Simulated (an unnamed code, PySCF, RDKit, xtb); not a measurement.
**Isomers of C2H10B2Si, a sample narrowed down**

Which of a sample of isomers of C2H10B2Si is the most stable in the gas at 298.15 K, and what are its properties? The sample is small against all isomers, and the most stable one of this formula need not be in it. One structure proposed beforehand is put among the starts (marked given), to see whether the search confirms or beats it.

Plan: many cheap relaxations first (GFN2-xTB), then density-functional screening, relaxation at PBE0-D3(BJ)/def2-SVP, vibrations (at GFN2-xTB) and a final energy. The numbers are computed, not measured.

3 further runs of the same task are left out: 3 set aside as unsound or not needed.

### Step 1. Possible bonding patterns

Isomers were drawn by moving bonds and hydrogen atoms under normal valences; this is a sample, not all of them. O–O, O–halogen and N–halogen bonds and N–N–N chains are not drawn. That gives 34 candidates.

c052 BCCB[SiH3]; c115 CCBB[SiH3]; c146 BBC[SiH2]C; c162 BC[SiH2]CB; c181 CBCB[SiH3]; c205 BC[Si@H](B)C; c221 BB[SiH](C)C; c318 B[C@H]([SiH3])BC; c334 B[SiH2]CBC; c344 BCB[SiH2]C; c358 B[SiH2][C@H](B)C; c409 BCC[SiH2]B; c420 BB(C)[SiH2]C; c439 CBBC[SiH3]; c464 BC[C@H](B)[SiH3]; c505 CBB(C)[SiH3]; c509 BB[SiH2]CC; c515 B[Si@H](C)BC; c539 BC[SiH2]BC; c541 BB(C)C[SiH3]; c604 BB[C@H](C)[SiH3]; c677 BC(B)C[SiH3]; c708 BCB(C)[SiH3]; c723 B[SiH](B)CC; c727 B[SiH2]BCC; c752 CBB[SiH2]C; c774 B[C@H](C)B[SiH3]; c798 CB[SiH2]BC; c804 B[SiH2]B(C)C; c846 BBCC[SiH3]; c955 BCBC[SiH3]; c981 CB(C)B[SiH3]; c985 BC(B)(C)[SiH3]; c997 BB([SiH3])CC.

Candidates are built by distance geometry, with a force field where one applies, in up to four conformers (letters a to d).

### Step 2. Cheap relaxation of all starts

All 92 starts are relaxed the same way. One of them, c344b (drawn by moving bonds, embedded by distance geometry and UFF), in full:

start.xyz

```xyz
15
c344b
C     -0.196286    -0.350107    -2.251755
C      0.318389    -0.335544     2.056814
B      1.254841    -0.840853    -2.660782
B     -0.169140     0.516711    -0.888330
Si    -1.011784    -0.101310     0.726159
H      1.710525    -0.491238    -3.705058
H      1.903207    -1.487320    -1.918739
H     -0.830258    -1.285789    -2.077159
H     -0.688234     0.220263    -3.087713
H      0.398965     1.521618    -0.915519
H     -1.641411    -1.390639     0.466098
H     -2.006302     0.878868     1.149014
H      1.075062    -1.030594     1.723431
H      0.819362     0.706304     2.247332
H     -0.188683    -0.660576     2.973934
```

On the command line:

```sh
$ xtb start.xyz --gfn 2 --opt
```

Log (excerpt; [...] marks lines left out):

```text
* xtb version 6.7.1
[...]
          :  # basis functions                  36          :
[...]
          :  # electrons                        28          :
[...]
          :  Hamiltonian                  GFN2-xTB          :
[...]
          :  net charge                          0          :
          :  unpaired electrons                  0          :
[...]
   *** convergence criteria satisfied after 15 iterations ***
[...]
   *** GEOMETRY OPTIMIZATION CONVERGED AFTER 28 ITERATIONS ***
[...]
   *** convergence criteria satisfied after 3 iterations ***
[...]
         ::                     SUMMARY                     ::
         :::::::::::::::::::::::::::::::::::::::::::::::::::::
         :: total energy             -13.528581074829 Eh    ::
         :: gradient norm              0.000300106164 Eh/a0 ::
         :: HOMO-LUMO gap              2.414961651074 eV    ::
         ::.................................................::
         :: SCC energy               -13.710106907202 Eh    ::
         :: -> isotropic ES            0.046263156858 Eh    ::
         :: -> anisotropic ES          0.007154109148 Eh    ::
         :: -> anisotropic XC          0.004039325541 Eh    ::
         :: -> dispersion             -0.008503214254 Eh    ::
         :: repulsion energy           0.181525832373 Eh    ::
         :: add. restraining           0.000000000000 Eh    ::
         :: total charge               0.000000000000 e     ::
         :::::::::::::::::::::::::::::::::::::::::::::::::::::
[...]
        14        2.0000           -0.3667585              -9.9800 (HOMO)
        15                         -0.2780103              -7.5650 (LUMO)
[...]
          | TOTAL ENERGY              -13.528581074829 Eh   |
          | GRADIENT NORM               0.000300106164 Eh/α |
          | HOMO-LUMO GAP               2.414961651074 eV   |
           -------------------------------------------------
[...]
```

### Step 3. What the search left

92 of the 92 relaxations converged; 10 ended on a minimum already found. 82 distinct structures remain, the lowest 22 here:

```tsv
label	start	SMILES after	spin	energy (kcal/mol)
c318b	drawn	B[C@H]([SiH3])BC	singlet	0.0
c318a	drawn	B[C@H]([SiH3])BC	singlet	0.0
c318c	drawn	B[C@H]([SiH3])BC	singlet	0.2
c985a	drawn	BC(B)(C)[SiH3]	singlet	0.6
c955b	drawn	BCBC[SiH3]	singlet	1.5
c955a	given	BCBC[SiH3]	singlet	1.6
c955c	drawn	BCBC[SiH3]	singlet	1.6
c162a	drawn	BC[SiH2]CB	singlet	4.7
c162c	drawn	BC[SiH2]CB	singlet	4.9
c464a	drawn	BC[C@H](B)[SiH3]	singlet	5.2
c677a	drawn	BC(B)C[SiH3]	singlet	5.5
c464b	drawn	BC[C@H](B)[SiH3]	singlet	5.6
c464c	drawn	BC[C@H](B)[SiH3]	singlet	5.9
c677c	drawn	BC(B)C[SiH3]	singlet	6.3
c181a	drawn	CBCB[SiH3]	singlet	10.3
c181b	drawn	CBCB[SiH3]	singlet	10.5
c181c	drawn	CBCB[SiH3]	singlet	10.8
c708b	drawn	BCB(C)[SiH3]	singlet	11.1
c708c	drawn	BCB(C)[SiH3]	singlet	11.1
c708a	drawn	BCB(C)[SiH3]	singlet	11.2
c774c	drawn	B[C@H](C)B[SiH3]	singlet	11.3
c774a	drawn	B[C@H](C)B[SiH3]	singlet	11.7
```

### Step 4. Second filter: single points

A choice of the minima (the low ones first, few conformers of a pattern, up to a cap) and the lowest that fell apart get a single point at r2SCAN-D4/def2-SVP on the tight-binding geometry, and one at HF/STO-3G for comparison. The lowest singlets are also tried as triplets at the same geometry (label ending in t). Within 30 kcal/mol but not screened, among others: c318c, c955c, c464c, c181b, c181c, c708b, c708c, c708a, c774c, c774a and 60 more. The first, c318b:

input.yaml

```yaml
crystal:
  periodic: [false, false, false]
  atoms:
    - {symbol: C, position_ang: [0.197058, -0.255422, -2.094709]}
    - {symbol: C, position_ang: [-1.096021, 0.700789, 0.110883]}
    - {symbol: B, position_ang: [0.048805, -1.536519, -2.951287]}
    - {symbol: B, position_ang: [-0.252701, -0.417229, -0.612592]}
    - {symbol: Si, position_ang: [2.077229, 0.145490, -2.007297]}
    - {symbol: H, position_ang: [-0.444565, -1.491961, -4.014158]}
    - {symbol: H, position_ang: [0.410946, -2.571525, -2.539044]}
    - {symbol: H, position_ang: [-0.252710, 0.622795, -2.568841]}
    - {symbol: H, position_ang: [2.861552, -0.927582, -1.395188]}
    - {symbol: H, position_ang: [2.255948, 1.376749, -1.226525]}
    - {symbol: H, position_ang: [2.568775, 0.385112, -3.370110]}
    - {symbol: H, position_ang: [0.024568, -1.388541, -0.014527]}
    - {symbol: H, position_ang: [-1.218433, 1.616480, -0.463654]}
    - {symbol: H, position_ang: [-0.655153, 0.965816, 1.071383]}
    - {symbol: H, position_ang: [-2.094188, 0.325979, 0.338999]}
basis:
  gaussian: {orbitals: def2-SVP}
hamiltonian: {xc: r2scan, dispersion: d4}
scf: {lower_state_search: "off"}
```

On the command line:

```sh
$ dft run input.yaml --threads 2 --pin off --max-ram 4350MiB --events-out events.jsonl --progress --plain --runs-dir runs
```

Log (excerpt; [...] marks lines left out):

```text
Warning: RAYON_NUM_THREADS=2 ignored (pool sized by the plan → 2); use --threads N
Functional definition: r2SCAN
  name "r2SCAN"
[...]
1400 factors; their error is unknown
[...]
mean field -11458.44201789 eV, -421.0899773464 hartree, gradient 1.6e-6 eV, S^2 0.000000; 0 other end points of the search recorded, 0 dependent functions left out
reference -11458.44203025 eV, -421.0899778009 hartree; 23, 23 occupied and 101, 101 virtual orbitals, 1400 factors
Total energy: -11458.52300962 eV, -421.0929537378 hartree
Checks for a lower state left out: stability, starts, cluster_reference, orbital_swaps, neighbouring_geometries, increment
```

Run time: 4.5 s. Hardware: 2 threads of Intel Xeon at 2.50GHz (Skylake/Cascade Lake), shared host.

Relative energies in kcal/mol, each column from its lowest structure that stays in one piece:

```tsv
label	SMILES	spin	GFN2-xTB	HF/STO-3G	r2SCAN-D4/def2-SVP
c318a	B[C@H]([SiH3])BC	singlet	0.0	0.0	0.0
c318b	B[C@H]([SiH3])BC	singlet	0.0	0.1	0.1
c955b	BCBC[SiH3]	singlet	1.5	2.9	3.9
c955a	BCBC[SiH3]	singlet	1.6	3.1	3.9
c162a	BC[SiH2]CB	singlet	4.7	3.7	7.9
c162c	BC[SiH2]CB	singlet	4.9	4.6	8.6
c181a	CBCB[SiH3]	singlet	10.3	9.4	9.1
c985a	BC(B)(C)[SiH3]	singlet	0.6	14.8	15.9
c464a	BC[C@H](B)[SiH3]	singlet	5.2	22.3	24.3
c464b	BC[C@H](B)[SiH3]	singlet	5.6	21.2	25.3
c677a	BC(B)C[SiH3]	singlet	5.5	20.7	25.8
c677c	BC(B)C[SiH3]	singlet	6.3	21.5	25.9
c955bt	BCBC[SiH3]	triplet	–	–	105.4
c318at	B[C@H]([SiH3])BC	triplet	–	–	111.7
```

Measured from c318a, GFN2-xTB misplaces c677a by 20 kcal/mol against r2SCAN-D4/def2-SVP, so minima dropped on its energies alone could hide the lowest isomer.

### Step 5. Third filter: density-functional geometries

5 candidates are relaxed at PBE0-D3(BJ)/def2-SVP (chosen among the lowest in one piece). The first, c318a:

input.yaml

```yaml
basis:
  gaussian:
    orbitals: def2-SVP
crystal:
  periodic: [false, false, false]
  atoms:
    - symbol: C
      position_ang: [0.040552, 0.384751, -0.212338]
    - symbol: C
      position_ang: [1.650774, 1.894732, 1.395689]
    - symbol: B
      position_ang: [0.031218, -1.144946, -0.456731]
    - symbol: B
      position_ang: [1.444415, 0.950930, 0.149837]
    - symbol: Si
      position_ang: [-0.477055, 1.167080, -1.892577]
    - symbol: H
      position_ang: [-0.820737, -1.814623, -0.010375]
    - symbol: H
      position_ang: [0.880359, -1.652730, -1.083633]
    - symbol: H
      position_ang: [-0.733021, 0.697359, 0.496217]
    - symbol: H
      position_ang: [-1.811396, 0.677484, -2.261343]
    - symbol: H
      position_ang: [0.458577, 0.863048, -2.975529]
    - symbol: H
      position_ang: [-0.550602, 2.623116, -1.713233]
    - symbol: H
      position_ang: [2.380412, 0.664143, -0.498589]
    - symbol: H
      position_ang: [0.739759, 2.127521, 1.943489]
    - symbol: H
      position_ang: [2.351554, 1.445712, 2.100092]
    - symbol: H
      position_ang: [2.104559, 2.837891, 1.090910]
hamiltonian:
  xc: {name: PBE0}
  dispersion: d3bj
scf:
  lower_state_search: "off"
relax:
  f_tol: 0.006
```

On the command line:

```sh
$ dft run input.yaml --threads 2 --pin off --max-ram 4350MiB --events-out events.jsonl --progress --plain --runs-dir runs
```

Log (excerpt; [...] marks lines left out):

```text
Warning: RAYON_NUM_THREADS=2 ignored (pool sized by the plan → 2); use --threads N
[...]
Functional definition: PBE0
  name "PBE0"
[...]
1374 factors; integrals over basis functions are off by at most 6.3e-4 eV
[...]
mean field -11453.54703684 eV, -420.9100901107 hartree, gradient 6.0e-6 eV, S^2 0.000000; 0 other end points of the search recorded, 0 dependent functions left out
[...]
Atom 11 at     2.260506     0.747326    -0.616147 Å, force     0.001164    -0.001296     0.001174 eV/Å
Atom 12 at     0.746519     2.226119     1.950796 Å, force     0.000237    -0.000227    -0.000259 eV/Å
Atom 13 at     2.288804     1.336742     2.063685 Å, force     0.000393     0.000719    -0.000264 eV/Å
Atom 14 at     2.225573     2.798140     1.100167 Å, force     0.000001    -0.000229    -0.000366 eV/Å
Dipole moment:    -0.039065     0.171245     0.132458 e Å
Checks for a lower state left out: stability, starts, cluster_reference, orbital_swaps, neighbouring_geometries, increment
```

Wall time 2.6 min (2 threads of Intel Xeon at 2.50GHz (Skylake/Cascade Lake), shared host).

Energy change by step (eV): 0.0000, -0.1086, -0.1204, -0.1270, -0.1268, -0.1302, -0.1305, -0.1306, -0.1307, -0.1308, -0.1308, -0.1309, -0.1309, -0.1309, -0.1309, -0.1310, -0.1310, -0.1310, -0.1310, -0.1310, -0.1310.

After the run. Bond lengths: C1–B3 1.540 Å, C1–B4 1.555 Å, C2–B4 1.563 Å, C1–Si5 1.907 Å, B3–H6 1.210 Å, B3–H7 1.211 Å, C1–H8 1.102 Å, Si5–H9 1.494 Å, Si5–H10 1.490 Å, Si5–H11 1.496 Å, B4–H12 1.216 Å, C2–H13 1.100 Å, C2–H14 1.107 Å, C2–H15 1.102 Å. Some angles: B3–C1–B4 111.5°, B3–C1–Si5 103.7°, B4–C1–Si5 101.5°, C1–B4–C2 123.3°, C1–B3–H6 120.7°, C1–B3–H7 120.6°, B3–C1–H8 115.5°, B4–C1–H8 115.1°, Si5–C1–H8 107.8°, C1–B4–H12 118.1°.

### Step 6. The relaxed candidates

```tsv
label	spin	r2SCAN-D4/def2-SVP (kcal/mol)	PBE0-D3(BJ)/def2-SVP, relaxed (kcal/mol)	time	note
c318b	singlet	0.1	0.0	2.8 min	same minimum as c318a
c318a	singlet	0.0	0.0	2.6 min	
c955b	singlet	3.9	3.7	5.2 min	
c955a	singlet	3.9	3.7	2 min	same minimum as c955b
c162a	singlet	7.9	7.7	41 s
```

c318b: Bond lengths: C1–B3 1.540 Å, C1–B4 1.555 Å, C2–B4 1.563 Å, C1–Si5 1.907 Å, B3–H6 1.210 Å, B3–H7 1.211 Å, C1–H8 1.102 Å, Si5–H9 1.490 Å, Si5–H10 1.496 Å, Si5–H11 1.494 Å, B4–H12 1.216 Å, C2–H13 1.100 Å, C2–H14 1.103 Å, C2–H15 1.107 Å. Some angles: B3–C1–B4 111.4°, B3–C1–Si5 103.9°, B4–C1–Si5 101.3°, C1–B4–C2 123.4°, C1–B3–H6 120.7°, C1–B3–H7 120.6°, B3–C1–H8 115.5°, B4–C1–H8 115.1°, Si5–C1–H8 107.9°, C1–B4–H12 118.1°.

c318a: Bond lengths: C1–B3 1.540 Å, C1–B4 1.555 Å, C2–B4 1.563 Å, C1–Si5 1.907 Å, B3–H6 1.210 Å, B3–H7 1.211 Å, C1–H8 1.102 Å, Si5–H9 1.494 Å, Si5–H10 1.490 Å, Si5–H11 1.496 Å, B4–H12 1.216 Å, C2–H13 1.100 Å, C2–H14 1.107 Å, C2–H15 1.102 Å. Some angles: B3–C1–B4 111.5°, B3–C1–Si5 103.7°, B4–C1–Si5 101.5°, C1–B4–C2 123.3°, C1–B3–H6 120.7°, C1–B3–H7 120.6°, B3–C1–H8 115.5°, B4–C1–H8 115.1°, Si5–C1–H8 107.8°, C1–B4–H12 118.1°.

c955b: Bond lengths: C1–B3 1.558 Å, C1–B4 1.567 Å, C2–B4 1.551 Å, C2–Si5 1.898 Å, B3–H6 1.211 Å, B3–H7 1.211 Å, C1–H8 1.098 Å, C1–H9 1.107 Å, B4–H10 1.214 Å, C2–H11 1.102 Å, C2–H12 1.101 Å, Si5–H13 1.494 Å, Si5–H14 1.492 Å, Si5–H15 1.502 Å. Some angles: B3–C1–B4 105.5°, C1–B4–C2 122.2°, B4–C2–Si5 102.9°, C1–B3–H6 120.3°, C1–B3–H7 121.5°, B3–C1–H8 113.5°, B3–C1–H9 104.6°, B4–C1–H8 114.6°, B4–C1–H9 106.1°, C1–B4–H10 118.5°.

c955a: Bond lengths: C1–B3 1.558 Å, C1–B4 1.567 Å, C2–B4 1.551 Å, C2–Si5 1.898 Å, B3–H6 1.211 Å, B3–H7 1.211 Å, C1–H8 1.099 Å, C1–H9 1.107 Å, B4–H10 1.214 Å, C2–H11 1.102 Å, C2–H12 1.101 Å, Si5–H13 1.494 Å, Si5–H14 1.502 Å, Si5–H15 1.492 Å. Some angles: B3–C1–B4 105.5°, C1–B4–C2 122.3°, B4–C2–Si5 103.1°, C1–B3–H6 120.3°, C1–B3–H7 121.5°, B3–C1–H8 113.5°, B3–C1–H9 104.7°, B4–C1–H8 114.5°, B4–C1–H9 105.9°, C1–B4–H10 118.5°.

### Step 7. Vibrations and thermal terms

The lowest few in one piece go on as finalists. In this search the thermal terms come from GFN2-xTB at its own nearest minimum. The first, c318a:

start.xyz

```xyz
15
c318a
C     -0.047204     0.378574    -0.153342
C      1.633408     1.911873     1.381734
B      0.058350    -1.128329    -0.450967
B      1.347025     0.998782     0.145505
Si    -0.450514     1.147584    -1.851114
H     -0.709811    -1.914019     0.056807
H      0.909106    -1.549378    -1.203007
H     -0.847198     0.668147     0.546482
H     -1.821494     0.732140    -2.276494
H      0.537257     0.729019    -2.884758
H     -0.440961     2.638749    -1.737462
H      2.260506     0.747326    -0.616147
H      0.746519     2.226119     1.950796
H      2.288804     1.336742     2.063685
H      2.225573     2.798140     1.100167
```

On the command line:

```sh
$ xtb start.xyz --gfn 2 --ohess tight
```

Log (excerpt; [...] marks lines left out):

```text
[...]
         ::                     SUMMARY                     ::
         :::::::::::::::::::::::::::::::::::::::::::::::::::::
         :: total energy             -13.552150659064 Eh    ::
         :: gradient norm              0.000099537335 Eh/a0 ::
         :: HOMO-LUMO gap              4.199637868627 eV    ::
         ::.................................................::
         :: SCC energy               -13.731575207424 Eh    ::
         :: -> isotropic ES            0.054207694763 Eh    ::
         :: -> anisotropic ES          0.008342381421 Eh    ::
         :: -> anisotropic XC          0.003632531623 Eh    ::
         :: -> dispersion             -0.009126467195 Eh    ::
         :: repulsion energy           0.179424548360 Eh    ::
         :: add. restraining           0.000000000000 Eh    ::
         :: total charge               0.000000000000 e     ::
         :::::::::::::::::::::::::::::::::::::::::::::::::::::
[...]
          | TOTAL ENERGY              -13.552150659069 Eh   |
          | TOTAL ENTHALPY            -13.432386497473 Eh   |
          | TOTAL FREE ENERGY         -13.475576066884 Eh   |
          | GRADIENT NORM               0.000099528757 Eh/α |
[...]
```

### Step 8. Zero-point energy and free-energy terms

As xtb prints them, at 298.15 K, with its own treatment of low modes:

```tsv
label	SMILES	spin	lowest mode (cm⁻¹)	zero-point (kcal/mol)	G − E (kcal/mol)
c318a	B[C@H]([SiH3])BC	singlet	50	68.8	48.1
c955b	BCBC[SiH3]	singlet	29	69.0	48.6
c162a	BC[SiH2]CB	singlet	57	69.4	49.4
```

### Step 9. Last filter: a higher level

Single points at CCSD(T)/def2-SVP + MP2/def2-TZVPP - MP2/def2-SVP on the refined geometries decide the order.

c318a, CCSD(T)/def2-SVP:

input.yaml

```yaml
crystal:
  periodic: [false, false, false]
  atoms:
    - {symbol: C, position_ang: [-0.047204, 0.378574, -0.153342]}
    - {symbol: C, position_ang: [1.633408, 1.911873, 1.381734]}
    - {symbol: B, position_ang: [0.058350, -1.128329, -0.450967]}
    - {symbol: B, position_ang: [1.347025, 0.998782, 0.145505]}
    - {symbol: Si, position_ang: [-0.450514, 1.147584, -1.851114]}
    - {symbol: H, position_ang: [-0.709811, -1.914019, 0.056807]}
    - {symbol: H, position_ang: [0.909106, -1.549378, -1.203007]}
    - {symbol: H, position_ang: [-0.847198, 0.668147, 0.546482]}
    - {symbol: H, position_ang: [-1.821494, 0.732140, -2.276494]}
    - {symbol: H, position_ang: [0.537257, 0.729019, -2.884758]}
    - {symbol: H, position_ang: [-0.440961, 2.638749, -1.737462]}
    - {symbol: H, position_ang: [2.260506, 0.747326, -0.616147]}
    - {symbol: H, position_ang: [0.746519, 2.226119, 1.950796]}
    - {symbol: H, position_ang: [2.288804, 1.336742, 2.063685]}
    - {symbol: H, position_ang: [2.225573, 2.798140, 1.100167]}
basis:
  gaussian: {orbitals: def2-SVP}
correlation: {method: ccsd_t, frozen_orbitals: {C: 1, H: 0, B: 1, Si: 5}}
```

On the command line:

```sh
$ dft run input.yaml --threads 2 --pin off --max-ram 4350MiB --events-out events.jsonl --progress --plain --runs-dir runs
```

Log (excerpt; [...] marks lines left out):

```text
Warning: RAYON_NUM_THREADS=2 ignored (pool sized by the plan → 2); use --threads N
Functional definition: HF
  name "HF"
[...]
1264 factors; integrals over basis functions are off by at most 1.2e-3 eV
[...]
mean field -11419.64656501 eV, -419.6642707495 hartree, gradient 2.8e-6 eV, S^2 0.000000; 0 other end points of the search recorded, 0 dependent functions left out
9 core orbitals not correlated: weight in the atoms' cores, before any rotation towards them, 1.000 or more for the frozen orbitals, at most 0.000 for the correlated occupied ones
reference -11419.64656501 eV, -419.6642707495 hartree; 14, 14 occupied and 101, 101 virtual orbitals, 1264 factors
second order -15.25321674 eV of doubles, -0.00000000 eV of singles
cycle   1  -16.71308827 eV  change    -1.5e0 eV  update   9.4e-2
[...]
cycle   9  -17.31900321 eV  change   -2.0e-6 eV  update   2.0e-5
perturbative correction -0.51858632 eV, -0.0190576958 hartree
Total energy: -11437.48415454 eV, -420.3197900741 hartree
```

Wall time 24 s (2 threads of Intel Xeon at 2.50GHz (Skylake/Cascade Lake), shared host); peak memory 0.73 GiB.

### Step 10. c318a at MP2/def2-TZVPP

Changes to input.yaml since step 9:

```diff
@@ -19,3 +19,6 @@
 basis:
-  gaussian: {orbitals: def2-SVP}
-correlation: {method: ccsd_t, frozen_orbitals: {C: 1, H: 0, B: 1, Si: 5}}
+  gaussian:
+    orbitals: def2-TZVPP
+correlation:
+  method: mp2
+  frozen_orbitals: {C: 1, H: 0, B: 1, Si: 5}
```

On the command line:

```sh
$ dft run input.yaml --threads 2 --pin off --max-ram 4350MiB --events-out events.jsonl --progress --plain --runs-dir runs
```

Log (excerpt; [...] marks lines left out):

```text
Warning: RAYON_NUM_THREADS=2 ignored (pool sized by the plan → 2); use --threads N
Functional definition: HF
  name "HF"
[...]
1749 factors; integrals over basis functions are off by at most 9.2e-4 eV
[...]
mean field -11426.23665980 eV, -419.9064522662 hartree, gradient 6.0e-6 eV, S^2 0.000000; 0 other end points of the search recorded, 0 dependent functions left out
9 core orbitals not correlated: weight in the atoms' cores, before any rotation towards them, 1.000 or more for the frozen orbitals, at most 0.000 for the correlated occupied ones
reference -11426.23665980 eV, -419.9064522662 hartree; 14, 14 occupied and 283, 283 virtual orbitals, 1749 factors
second order -18.67010022 eV of doubles, -0.00000000 eV of singles
Total energy: -11444.90676002 eV, -420.5925657943 hartree
```

Run time: 19 s. Hardware: 2 threads of Intel Xeon at 2.50GHz (Skylake/Cascade Lake), shared host; peak memory 0.9 GiB.

[end of part 1 of 2]
